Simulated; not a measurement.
# UCAM-B3LYP/STO-3G run of SiNH4 (SMILES N[SiH2])

Aim: the electronic atomisation energy of SiNH4 at UCAM-B3LYP/STO-3G, from 4 runs. 

Program for the calculation: unnamed code.

45 further runs of the same task are left out: 45 set aside as unsound or not needed.

## 1. The system as given

SiNH4: 6 atoms, total charge 0, spin state doublet. As SMILES, `N[SiH2]`. Geometry: relaxed at PBE0-D4/def2-TZVP. This is one conformer, not always the lowest.

Bond lengths: N1–Si2 1.725 Å, N1–H3 1.008 Å, N1–H4 1.008 Å, Si2–H5 1.493 Å, Si2–H6 1.493 Å. Angles: N1–Si2–H5 107.3°, N1–Si2–H6 107.3°, Si2–N1–H3 119.9°, Si2–N1–H4 119.9°, H5–Si2–H6 110.5°, H3–N1–H4 110.9°.

## 2. A single-point energy at UCAM-B3LYP/STO-3G

molecule.yaml

```yaml
crystal:
  periodic: [false, false, false]
  atoms:
    - {symbol: "N", position_ang: [-0.062300, -0.863500, 0.020900]}
    - {symbol: Si, position_ang: [0.307400, 0.815300, 0.161600]}
    - {symbol: H, position_ang: [0.565000, -1.475900, -0.476400]}
    - {symbol: H, position_ang: [-0.503600, -1.346500, 0.787600]}
    - {symbol: H, position_ang: [0.657400, 1.307800, -1.204100]}
    - {symbol: H, position_ang: [-0.921600, 1.498900, 0.664300]}
basis:
  gaussian:
    orbitals: STO-3G
magnetization:
  spin_polarized: true
  initial_magnetization: 1
hamiltonian:
  xc: {name: CAM-B3LYP}
accuracy: high
```

Run with:

```
$ dft run molecule.yaml --threads 1 --pin off --max-ram 2610MiB --events-out events.jsonl --progress --plain --runs-dir runs
```

Standard output:

```text
Warning: RAYON_NUM_THREADS=1 ignored (pool sized by the plan → 1); use --threads N
Functional definition: CAM-B3LYP
  name "CAM-B3LYP"
  parameter alpha = 0.19
  parameter beta = 0.46
  parameter omega = 0.33/bohr
  parameter ac = 0.81
  exchange = (1 - alpha - beta)*b88_x + beta*b88_x_sr(omega) + alpha*exact_x + beta*exact_x_lr(omega)
  correlation = (1 - ac)*vwn5_c + ac*lyp_c
312 factors; integrals over basis functions are off by at most 1.1e-8 eV
152 factors; integrals over basis functions are off by at most 9.4e-10 eV
mean field evaluation 1: about -9317.3644 eV, gradient 1.1e1 eV
mean field evaluation 2: about -9317.6986 eV, gradient 9.5e0 eV
mean field evaluation 4: about -9318.2342 eV, gradient 1.9e-1 eV
mean field evaluation 8: about -9318.2034 eV, gradient 1.8e-3 eV
mean field evaluation 16: about -9318.2034 eV, gradient 6.2e-8 eV
mean field -9318.20344437 eV, -342.4376604754 hartree, gradient 8.0e-8 eV, S^2 0.750845; 0 other end points of the search recorded, 0 dependent functions left out
reference -9318.20345795 eV, -342.4376609744 hartree; 13, 12 occupied and 5, 6 virtual orbitals, 312 factors
Total energy: -9318.20345795 eV, -342.4376609744 hartree
```

Wall time 1.9 s (1 thread of Arm Neoverse V2, shared host); peak memory 0.13 GiB.

## 3. The H atom, same level

input.yaml

```yaml
crystal:
  periodic: [false, false, false]
  atoms:
    - {symbol: H, position_ang: [0.000000, 0.000000, 0.000000]}
basis:
  gaussian:
    orbitals: STO-3G
magnetization:
  spin_polarized: true
  initial_magnetization: 1
hamiltonian:
  xc: {name: CAM-B3LYP}
accuracy: high
```

Run with:

```
$ dft run input.yaml --threads 1 --pin off --max-ram 2610MiB --events-out events.jsonl --progress --plain --runs-dir runs
```

Standard output:

```text
Warning: RAYON_NUM_THREADS=1 ignored (pool sized by the plan → 1); use --threads N
Functional definition: CAM-B3LYP
  name "CAM-B3LYP"
  parameter alpha = 0.19
  parameter beta = 0.46
  parameter omega = 0.33/bohr
  parameter ac = 0.81
  exchange = (1 - alpha - beta)*b88_x + beta*b88_x_sr(omega) + alpha*exact_x + beta*exact_x_lr(omega)
  correlation = (1 - ac)*vwn5_c + ac*lyp_c
1 factors; integrals over basis functions are off by at most 4.6e-10 eV
1 factors; integrals over basis functions are off by at most 3.0e-10 eV
mean field evaluation 1: about -12.5879 eV, gradient 0.0e0 eV
mean field evaluation 2: about -12.5879 eV, gradient 0.0e0 eV
mean field -12.58793461 eV, -0.4625980644 hartree, gradient 0.0e0 eV, S^2 0.750000; 0 other end points of the search recorded, 0 dependent functions left out
reference -12.58794100 eV, -0.4625982992 hartree; 1, 0 occupied and 0, 1 virtual orbitals, 1 factors
Total energy: -12.58794100 eV, -0.4625982992 hartree
```

Wall time 0.1 s (1 thread of Arm Neoverse V2, shared host).

## 4. The N atom, same level

in.yaml

```yaml
crystal:
  periodic: [false, false, false]
  atoms:
    - {symbol: N, position_ang: [0.000000, 0.000000, 0.000000]}
basis:
  gaussian: {orbitals: STO-3G}
hamiltonian: {xc: {name: CAM-B3LYP}}
magnetization: {spin_polarized: true, initial_magnetization: 3}
accuracy: high
```

Run the same way, it converges to -53.86224 Eh (log not shown).

## 5. The Si atom at the same level

run.yaml

```yaml
crystal:
  periodic: [false, false, false]
  atoms:
    - {symbol: Si, position_ang: [0.000000, 0.000000, 0.000000]}
basis:
  gaussian:
    orbitals: STO-3G
magnetization:
  spin_polarized: true
  initial_magnetization: 2
hamiltonian:
  xc: {name: CAM-B3LYP}
accuracy: high
```

Run the same way, it converges to -285.92344 Eh (log not shown).

## 6. Outcome

Level: UCAM-B3LYP/STO-3G.

| quantity | value |
| --- | --- |
| molecule: total energy | -342.43766 Eh |
| molecule: ⟨S²⟩ | 0.751 |
| H atom: total energy | -0.46260 Eh |
| H atom: ⟨S²⟩ | 0.750 |
| N atom: total energy | -53.86224 Eh |
| N atom: ⟨S²⟩ | 3.750 |
| Si atom: total energy | -285.92344 Eh |
| Si atom: ⟨S²⟩ | 2.000 |
| electronic atomisation energy | 21.812 eV |

**Reading.** Taking the molecule apart into free atoms costs 21.81 eV (503 kcal/mol), before zero-point energy and without spin-orbit coupling. In a minimal basis such a difference can be off by several eV, whatever the method.
